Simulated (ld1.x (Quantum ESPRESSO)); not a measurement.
# A TM potential for nickel, from input to tests, part 2 of 2

Aim: build the potential from the settings below, then test how well it stands in for the atom: other configurations, scattering, ghost states and the plane-wave cutoff that it needs.

ld1.x (Quantum ESPRESSO) 7.5; PBEsol, scalar-relativistic. Step numbers count through all parts.

## Step 3: Configuration tests

Ni.test.in reads:

```
 &input
   title='Ni', zed=28., rel=1, dft='PBESOL', iswitch=2,
   config='[Ar] 3d8 4s0 4p0 4f-2'
 /
 &test
   file_pseudo='Ni.UPF', nconf=8,
   configts(1)='3s2 3p6 3d8 4s0 4p0',
   configts(2)='3s2 3p6 3d8 4s2 4p0',
   configts(3)='3s2 3p6 3d8 4s1 4p0',
   configts(4)='3s2 3p6 3d7 4s0 4p0',
   configts(5)='3s2 3p6 3d8.5 4s1.5 4p0',
   configts(6)='3s1 3p6 3d8 4s2 4p0',
   configts(7)='3s2 3p6 3d6 4s0 4p0',
   configts(8)='3s2 3p5 3d8 4s2 4p0'
 /
```

The run is started by

```
ld1.x < Ni.test.in > Ni.test.out
```

Ni.test.out, the pseudopotential blocks, each with the warnings that came before it:

```text
     Warning: n=2, l=0 expected 1 nodes, found 2
     ---------------------- Testing the pseudopotential ----------------------

     Ni
     scalar relativistic calculation

     atomic number is 28.00   valence charge is 18.00
     dft =PBESOL   lsd =0 sic =0 latt =0  beta=0.20 tr2=1.0E-14
     mesh =1195 r(mesh) =  98.77016 xmin = -7.00 dx = 0.01250

     n l     nl             e AE (Ry)        e PS (Ry)    De AE-PS (Ry)
     1 0     3S   1( 2.00)       -9.58546       -9.58560        0.00014
     2 1     3P   1( 6.00)       -6.68239       -6.68252        0.00014
     3 2     3D   1( 8.00)       -2.08291       -2.08284       -0.00007
     2 0     4S   1( 0.00)       -1.57641       -1.57641        0.00000
     3 1     4P   1( 0.00)       -1.08772       -1.08908        0.00136

     eps = 3.1E-15  iter = 18

     Etot =   -3036.518386 Ry,   -1518.259193 Ha,  -41313.937317 eV
     Etotps =  -342.045992 Ry,    -171.022996 Ha,   -4653.772796 eV

     Ekin =     203.154930 Ry,     101.577465 Ha,    2764.063638 eV
     Encl =    -829.295358 Ry,    -414.647679 Ha,  -11283.138147 eV
     Ehrt =     270.853183 Ry,     135.426592 Ha,    3685.145296 eV
     Ecxc =     -38.452157 Ry,     -19.226079 Ha,    -523.168253 eV
     (Ecc =      -4.367784 Ry,      -2.183892 Ha,     -59.426734 eV)
     Epseu=      51.693410 Ry,      25.846705 Ha,     703.324670 eV

     ---------------------- End of pseudopotential test ----------------------

     BEWARE! Errors in PS-KS equations
     Warning: n=1, l=0 expected 0 nodes, found 1
     Warning: n=2, l=1 expected 0 nodes, found 1
     Warning: n=3, l=2 expected 0 nodes, found 1
     ---------------------- Testing the pseudopotential ----------------------

     Ni
     scalar relativistic calculation

     atomic number is 28.00   valence charge is 18.00
     dft =PBESOL   lsd =0 sic =0 latt =0  beta=0.20 tr2=1.0E-14
     mesh =1195 r(mesh) =  98.77016 xmin = -7.00 dx = 0.01250

     n l     nl             e AE (Ry)        e PS (Ry)    De AE-PS (Ry)
     1 0     3S   1( 2.00)       -8.14198       -8.47984        0.33786  !
     2 1     3P   1( 6.00)       -5.23711       -0.00566       -5.23145  !
     3 2     3D   1( 8.00)       -0.65417       -0.00000       -0.65417  !
     2 0     4S   1( 2.00)       -0.41616       -0.00096       -0.41520  !
     3 1     4P   1( 0.00)       -0.08762       -0.11391        0.02629  !

     eps = 3.0E-15  iter = 54

     Etot =   -3038.473244 Ry,   -1519.236622 Ha,  -41340.534517 eV
     Etotps =   -55.232684 Ry,     -27.616342 Ha,    -751.478945 eV
     dEtot_ae =      -1.954858 Ry
     dEtot_ps =     286.813308 Ry,   Delta E=    -288.768166 Ry

     Ekin =     162.679248 Ry,      81.339624 Ha,    2213.363924 eV
     Encl =    -240.589316 Ry,    -120.294658 Ha,   -3273.384402 eV
     Ehrt =      36.136399 Ry,      18.068199 Ha,     491.660751 eV
     Ecxc =     -13.459014 Ry,      -6.729507 Ha,    -183.119218 eV
     (Ecc =      -4.367784 Ry,      -2.183892 Ha,     -59.426734 eV)

     ---------------------- End of pseudopotential test ----------------------

     BEWARE! Errors in PS-KS equations
     ---------------------- Testing the pseudopotential ----------------------

     Ni
     scalar relativistic calculation

     atomic number is 28.00   valence charge is 18.00
     dft =PBESOL   lsd =0 sic =0 latt =0  beta=0.20 tr2=1.0E-14
     mesh =1195 r(mesh) =  98.77016 xmin = -7.00 dx = 0.01250

     n l     nl             e AE (Ry)        e PS (Ry)    De AE-PS (Ry)
     1 0     3S   1( 2.00)       -8.81180       -9.58560        0.77380  !
     2 1     3P   1( 6.00)       -5.90798       -6.68252        0.77455  !
     3 2     3D   1( 8.00)       -1.31961       -2.08284        0.76322  !
     2 0     4S   1( 1.00)       -0.96845       -0.96845        0.00000
     3 1     4P   1( 0.00)       -0.55314       -0.43573       -0.11741  !

     eps = 7.4E-15  iter = 22

     Etot =   -3037.787020 Ry,   -1518.893510 Ha,  -41331.197968 eV
     Etotps =  -343.014436 Ry,    -171.507218 Ha,   -4666.949147 eV
     dEtot_ae =      -1.268634 Ry
     dEtot_ps =      -0.968444 Ry,   Delta E=      -0.300191 Ry

     Ekin =     202.186487 Ry,     101.093243 Ha,    2750.887295 eV
     Encl =    -829.295359 Ry,    -414.647680 Ha,  -11283.138166 eV
     Ehrt =     270.853183 Ry,     135.426592 Ha,    3685.145295 eV
     Ecxc =     -38.452157 Ry,     -19.226079 Ha,    -523.168253 eV
     (Ecc =      -4.367784 Ry,      -2.183892 Ha,     -59.426734 eV)
     Epseu=      51.693411 Ry,      25.846705 Ha,     703.324682 eV

     ---------------------- End of pseudopotential test ----------------------

     ---------------------- Testing the pseudopotential ----------------------

     Ni
     scalar relativistic calculation

     atomic number is 28.00   valence charge is 18.00
     dft =PBESOL   lsd =0 sic =0 latt =0  beta=0.20 tr2=1.0E-14
     mesh =1195 r(mesh) =  98.77016 xmin = -7.00 dx = 0.01250

     n l     nl             e AE (Ry)        e PS (Ry)    De AE-PS (Ry)
     1 0     3S   1( 2.00)      -11.04312      -11.04456        0.00144
     2 1     3P   1( 6.00)       -8.12347       -8.12482        0.00135
     3 2     3D   1( 7.00)       -3.45662       -3.45633       -0.00029
     2 0     4S   1( 0.00)       -2.43992       -2.43992        0.00000
     3 1     4P   1( 0.00)       -1.84973       -1.85267        0.00294

     eps = 1.5E-15  iter = 17

     Etot =   -3033.766837 Ry,   -1516.883419 Ha,  -41276.500594 eV
     Etotps =  -339.294412 Ry,    -169.647206 Ha,   -4616.335649 eV
     dEtot_ae =       2.751548 Ry
     dEtot_ps =       2.751580 Ry,   Delta E=      -0.000031 Ry

     Ekin =     197.522702 Ry,      98.761351 Ha,    2687.433268 eV
     Encl =    -801.254131 Ry,    -400.627065 Ha,  -10901.617816 eV
     Ehrt =     248.580618 Ry,     124.290309 Ha,    3382.111604 eV
     Ecxc =     -37.128758 Ry,     -18.564379 Ha,    -505.162488 eV
     (Ecc =      -4.367784 Ry,      -2.183892 Ha,     -59.426734 eV)
     Epseu=      52.985157 Ry,      26.492578 Ha,     720.899784 eV

     ---------------------- End of pseudopotential test ----------------------

     BEWARE! Errors in PS-KS equations
     ---------------------- Testing the pseudopotential ----------------------

     Ni
     scalar relativistic calculation

     atomic number is 28.00   valence charge is 18.00
     dft =PBESOL   lsd =0 sic =0 latt =0  beta=0.20 tr2=1.0E-14
     mesh =1195 r(mesh) =  98.77016 xmin = -7.00 dx = 0.01250

     n l     nl             e AE (Ry)        e PS (Ry)    De AE-PS (Ry)
     1 0     3S   1( 2.00)       -7.94228       -8.94581        1.00353  !
     2 1     3P   1( 6.00)       -5.04274       -6.04881        1.00607  !
     3 2     3D   1( 8.50)       -0.48586       -1.48312        0.99725  !
     2 0     4S   1( 1.50)       -0.37127       -0.37127        0.00000
     3 1     4P   1( 0.00)       -0.06830       -0.06636       -0.00194

     eps = 3.3E-15  iter = 27

     Etot =   -3038.560536 Ry,   -1519.280268 Ha,  -41341.722182 eV
     Etotps =  -343.491734 Ry,    -171.745867 Ha,   -4673.443122 eV
     dEtot_ae =      -2.042150 Ry
     dEtot_ps =      -1.445742 Ry,   Delta E=      -0.596408 Ry

     Ekin =     204.429788 Ry,     102.214894 Ha,    2781.408966 eV
     Encl =    -841.262046 Ry,    -420.631023 Ha,  -11445.953237 eV
     Ehrt =     281.053500 Ry,     140.526750 Ha,    3823.927675 eV
     Ecxc =     -38.995032 Ry,     -19.497516 Ha,    -530.554441 eV
     (Ecc =      -4.367784 Ry,      -2.183892 Ha,     -59.426734 eV)
     Epseu=      51.282056 Ry,      25.641028 Ha,     697.727914 eV

     ---------------------- End of pseudopotential test ----------------------

     BEWARE! Errors in PS-KS equations
     ---------------------- Testing the pseudopotential ----------------------

     Ni
     scalar relativistic calculation

     atomic number is 28.00   valence charge is 18.00
     dft =PBESOL   lsd =0 sic =0 latt =0  beta=0.20 tr2=1.0E-14
     mesh =1195 r(mesh) =  98.77016 xmin = -7.00 dx = 0.01250

     n l     nl             e AE (Ry)        e PS (Ry)    De AE-PS (Ry)
     1 0     3S   1( 1.00)       -9.41915      -11.14047        1.72133  !
     2 1     3P   1( 6.00)       -6.49896       -8.21761        1.71866  !
     3 2     3D   1( 8.00)       -1.83955       -3.53949        1.69994  !
     2 0     4S   1( 2.00)       -1.11168       -1.11168        0.00000
     3 1     4P   1( 0.00)       -0.64636       -0.83201        0.18564  !

     eps = 4.6E-15  iter = 31

     Etot =   -3029.718043 Ry,   -1514.859021 Ha,  -41221.413939 eV
     Etotps =  -333.923053 Ry,    -166.961526 Ha,   -4543.254581 eV
     dEtot_ae =       6.800343 Ry
     dEtot_ps =       8.122939 Ry,   Delta E=      -1.322596 Ry

     Ekin =     211.958150 Ry,     105.979075 Ha,    2883.837538 eV
     Encl =    -799.844733 Ry,    -399.922366 Ha,  -10882.441976 eV
     Ehrt =     247.193641 Ry,     123.596820 Ha,    3363.240816 eV
     Ecxc =     -36.954191 Ry,     -18.477095 Ha,    -502.787382 eV
     (Ecc =      -4.367784 Ry,      -2.183892 Ha,     -59.426734 eV)
     Epseu=      43.724081 Ry,      21.862040 Ha,     594.896422 eV

     ---------------------- End of pseudopotential test ----------------------

     ---------------------- Testing the pseudopotential ----------------------

     Ni
     scalar relativistic calculation

     atomic number is 28.00   valence charge is 18.00
     dft =PBESOL   lsd =0 sic =0 latt =0  beta=0.20 tr2=1.0E-14
     mesh =1195 r(mesh) =  98.77016 xmin = -7.00 dx = 0.01250

     n l     nl             e AE (Ry)        e PS (Ry)    De AE-PS (Ry)
     1 0     3S   1( 2.00)      -12.69658      -12.69934        0.00276
     2 1     3P   1( 6.00)       -9.75639       -9.75858        0.00219
     3 2     3D   1( 6.00)       -5.02992       -5.02821       -0.00171
     2 0     4S   1( 0.00)       -3.40905       -3.40905        0.00000
     3 1     4P   1( 0.00)       -2.72761       -2.73316        0.00555  !

     eps = 4.8E-15  iter = 17

     Etot =   -3029.539189 Ry,   -1514.769595 Ha,  -41218.980514 eV
     Etotps =  -335.067340 Ry,    -167.533670 Ha,   -4558.823400 eV
     dEtot_ae =       6.979196 Ry
     dEtot_ps =       6.978652 Ry,   Delta E=       0.000544 Ry

     Ekin =     189.188376 Ry,      94.594188 Ha,    2574.038993 eV
     Encl =    -768.387902 Ry,    -384.193951 Ha,  -10454.450000 eV
     Ehrt =     224.771317 Ry,     112.385659 Ha,    3058.169565 eV
     Ecxc =     -35.536425 Ry,     -17.768213 Ha,    -483.497694 eV
     (Ecc =      -4.367784 Ry,      -2.183892 Ha,     -59.426734 eV)
     Epseu=      54.897294 Ry,      27.448647 Ha,     746.915737 eV

     ---------------------- End of pseudopotential test ----------------------

     BEWARE! Errors in PS-KS equations
     ---------------------- Testing the pseudopotential ----------------------

     Ni
     scalar relativistic calculation

     atomic number is 28.00   valence charge is 18.00
     dft =PBESOL   lsd =0 sic =0 latt =0  beta=0.20 tr2=1.0E-14
     mesh =1195 r(mesh) =  98.77016 xmin = -7.00 dx = 0.01250

     n l     nl             e AE (Ry)        e PS (Ry)    De AE-PS (Ry)
     1 0     3S   1( 2.00)       -9.40225      -11.11912        1.71687  !
     2 1     3P   1( 5.00)       -6.48317       -8.19736        1.71419  !
     3 2     3D   1( 8.00)       -1.82450       -3.52114        1.69663  !
     2 0     4S   1( 2.00)       -1.11166       -1.11166        0.00000
     3 1     4P   1( 0.00)       -0.64662       -0.83185        0.18523  !

     eps = 6.2E-15  iter = 25

     Etot =   -3032.637809 Ry,   -1516.318905 Ha,  -41261.139389 eV
     Etotps =  -336.845319 Ry,    -168.422660 Ha,   -4583.014042 eV
     dEtot_ae =       3.880576 Ry
     dEtot_ps =       5.200673 Ry,   Delta E=      -1.320096 Ry

     Ekin =     205.984563 Ry,     102.992281 Ha,    2802.562747 eV
     Encl =    -800.717570 Ry,    -400.358785 Ha,  -10894.317537 eV
     Ehrt =     247.490797 Ry,     123.745398 Ha,    3367.283832 eV
     Ecxc =     -36.995362 Ry,     -18.497681 Ha,    -503.347548 eV
     (Ecc =      -4.367784 Ry,      -2.183892 Ha,     -59.426734 eV)
     Epseu=      47.392254 Ry,      23.696127 Ha,     644.804464 eV

     ---------------------- End of pseudopotential test ----------------------
```

5 tests gave no usable energy difference (3s2 3p6 3d8 4s2 4p0; 3s2 3p6 3d8 4s1 4p0; 3s2 3p6 3d8.5 4s1.5 4p0; 3s1 3p6 3d8 4s2 4p0; others).

Excitation and ionisation energies from 3s2 3p6 3d8 4s0 4p0, with the error of the potential.

```tsv
valence configuration	charge	ΔE all-electron (eV)	error AE − PS (meV)
3s2 3p6 3d7 4s0 4p0	+3	37.437	-0.4
3s2 3p6 3d6 4s0 4p0	+4	94.957	+7.4
```

## Step 4: Scattering by logarithmic derivatives

Taken from the files of the generation run. The phase is arctan(r·u′/u) with u = r·R, unwrapped, with energies in Ry. A pole is an energy at which the radial function vanishes at the test radius. The pseudo phase is shifted by a multiple of π to meet the all-electron one at the reference energy. Levels narrower than the energy grid can be missing from the poles. The last column is the largest difference on the grid between −1 and +1 Ry.

```tsv
channel	radius (bohr)	reference (Ry)	poles AE	poles PS	window around the reference with phases within 0.05 rad (Ry)	largest difference near zero (rad)
s	0.95	-9.59	-2.84	-4.06, 0.28	below -3.8	3.077
p	0.95	-6.68	0.16	0.09	the whole range	0.003
d	0.95	-2.08	3.76	3.88	the whole range	0.003
f	0.95	0.20	none	none	the whole range	0.000
```

Phases (rad) along the scan:

| E (Ry) | s AE | s PS | f AE | f PS |
| --- | --- | --- | --- | --- |
| -12.00 | -0.070 | -0.082 | 1.325 | 1.325 |
| -11.52 | -0.314 | -0.322 | 1.322 | 1.322 |
| -11.04 | -0.542 | -0.547 | 1.319 | 1.319 |
| -10.56 | -0.738 | -0.740 | 1.316 | 1.316 |
| -10.08 | -0.897 | -0.897 | 1.312 | 1.312 |
| -9.60 | -1.022 | -1.022 | 1.309 | 1.309 |
| -9.12 | -1.121 | -1.121 | 1.305 | 1.305 |
| -8.64 | -1.200 | -1.201 | 1.301 | 1.301 |
| -8.16 | -1.264 | -1.266 | 1.297 | 1.297 |
| -7.68 | -1.316 | -1.320 | 1.293 | 1.293 |
| -7.20 | -1.360 | -1.365 | 1.289 | 1.289 |
| -6.72 | -1.397 | -1.404 | 1.284 | 1.284 |
| -6.24 | -1.429 | -1.439 | 1.279 | 1.279 |
| -5.76 | -1.456 | -1.470 | 1.274 | 1.274 |
| -5.28 | -1.480 | -1.498 | 1.269 | 1.269 |
| -4.80 | -1.502 | -1.526 | 1.264 | 1.264 |
| -4.32 | -1.521 | -1.554 | 1.258 | 1.258 |
| -3.84 | -1.539 | -1.586 | 1.252 | 1.252 |
| -3.36 | -1.555 | -1.626 | 1.245 | 1.245 |
| -2.88 | -1.569 | -1.693 | 1.239 | 1.239 |
| -2.40 | -1.583 | -1.899 | 1.231 | 1.231 |
| -1.92 | -1.596 | -4.021 | 1.224 | 1.224 |
| -1.44 | -1.608 | -4.539 | 1.216 | 1.216 |
| -0.96 | -1.619 | -4.631 | 1.207 | 1.207 |
| -0.48 | -1.630 | -4.673 | 1.198 | 1.198 |
| 0.00 | -1.640 | -4.700 | 1.188 | 1.188 |
| 0.48 | -1.650 | -4.720 | 1.178 | 1.178 |
| 0.96 | -1.659 | -4.736 | 1.167 | 1.167 |
| 1.44 | -1.669 | -4.750 | 1.155 | 1.155 |
| 1.92 | -1.678 | -4.762 | 1.142 | 1.142 |
| 2.40 | -1.687 | -4.773 | 1.128 | 1.128 |
| 2.88 | -1.696 | -4.784 | 1.112 | 1.113 |
| 3.36 | -1.704 | -4.793 | 1.096 | 1.096 |
| 3.84 | -1.713 | -4.802 | 1.078 | 1.078 |
| 4.32 | -1.722 | -4.811 | 1.058 | 1.058 |
| 4.80 | -1.731 | -4.820 | 1.036 | 1.036 |

## Step 5: Plane-wave convergence, by spherical Bessel functions

A separate test, outside the generator: the pseudo-atom's Hamiltonian at the reference potential is diagonalised in spherical Bessel functions j_l(qr) that vanish at 20 bohr, with q² up to the cutoff.

All-electron valence levels (Ry): 3s -9.5855, 4s -1.5764, 3p -6.6824, 4p -1.0877, 3d -2.0829. The lowest levels of each channel (Ry) by cutoff; the last column sums, over occupied levels, occupation times the distance from the level at 400 Ry. A positive value at high cutoff is not a bound level.

| cutoff (Ry) | s #1 | s #2 | s #3 | p #1 | p #2 | f #1 | d #1 | Σ f·Δε (mRy) |
| --- | --- | --- | --- | --- | --- | --- | --- | --- |
| 8 | -8.1641 | -1.3596 | -0.5132 | -2.8531 | -0.7225 | -0.2685 | -0.6659 | 37154.5 |
| 15 | -9.0624 | -1.5324 | -0.5603 | -4.3775 | -0.8808 | -0.2686 | -0.7213 | 25768.1 |
| 25 | -9.1799 | -1.5848 | -0.5756 | -5.6490 | -0.9921 | -0.2687 | -0.7900 | 17354.3 |
| 40 | -9.2685 | -1.5875 | -0.5764 | -6.4245 | -1.0613 | -0.2687 | -0.9044 | 11609.2 |
| 55 | -9.4151 | -1.5915 | -0.5770 | -6.6374 | -1.0833 | -0.2687 | -1.0264 | 9062.1 |
| 90 | -9.5615 | -1.5938 | -0.5774 | -6.6762 | -1.0889 | -0.2687 | -1.3582 | 5882.8 |
| 120 | -9.5732 | -1.6010 | -0.5808 | -6.6789 | -1.0889 | -0.2687 | -1.6366 | 3615.5 |
| 180 | -9.5801 | -1.8131 | -0.9111 | -6.6824 | -1.0890 | -0.2687 | -1.9871 | 776.8 |
| 260 | -9.5848 | -2.3306 | -1.3222 | -6.6825 | -1.0891 | -0.2687 | -2.0783 | 37.2 |
| 300 | -9.5850 | -2.3436 | -1.3270 | -6.6826 | -1.0891 | -0.2687 | -2.0823 | 4.3 |
| 400 | -9.5856 | -2.3504 | -1.3284 | -6.6826 | -1.0891 | -0.2687 | -2.0827 | 0.0 |

The sum stays within 10 mRy from 300 Ry and within 1 mRy only somewhere over 300 Ry. The sum leaves out empty levels, which can need more. Ghost test: ghost state, bound below the all-electron valence or empty levels of the same l: s at -32.0 eV.

## Step 6: Outcome

This closing draws on all 2 parts.

| quantity | value |
| --- | --- |
| cutoffs for 10 and 1 mRy, occupied levels | 300 Ry and over 300 Ry |
| bound ghosts | s at -31.98 eV |
| largest test error (AE − PS) | +7.4 meV, for 3s2 3p6 3d6 4s0 4p0 (5 tests unsolved) |
| largest phase difference near zero energy, channels read | 3.077 rad |

It has a bound ghost (s), a state that the atom doesn't have, and that rules the file out. The worst unpolarised test, 3s2 3p6 3d6 4s0 4p0, is off by 7.4 meV on 95.0 eV; by total energies transferability rates as good where solved. Atomic tests can pass in spite of a ghost, since they solve only for the levels asked. Of the tests 5 gave no usable energy difference, which is a warning in itself. The potential is very hard: the looser tolerance needs 300 Ry. The tighter tolerance needs over 300 Ry, and converged work needs a cutoff nearer that. The slowest occupied level is 3d: taken alone it needs 300 Ry to come within 1 mRy, against 230 Ry for 3s. Near zero energy the largest phase difference among the channels read is 3.08 rad, in the s channel. A step near π is an extra or missing state, not a misfit of shape. These are tests on the free atom; a crystal test is still owed.

Cost: the calculation behind this needed 4.3 s of wall time on one thread of Intel Xeon Platinum 8488C. The machine was shared, so the time is rough.
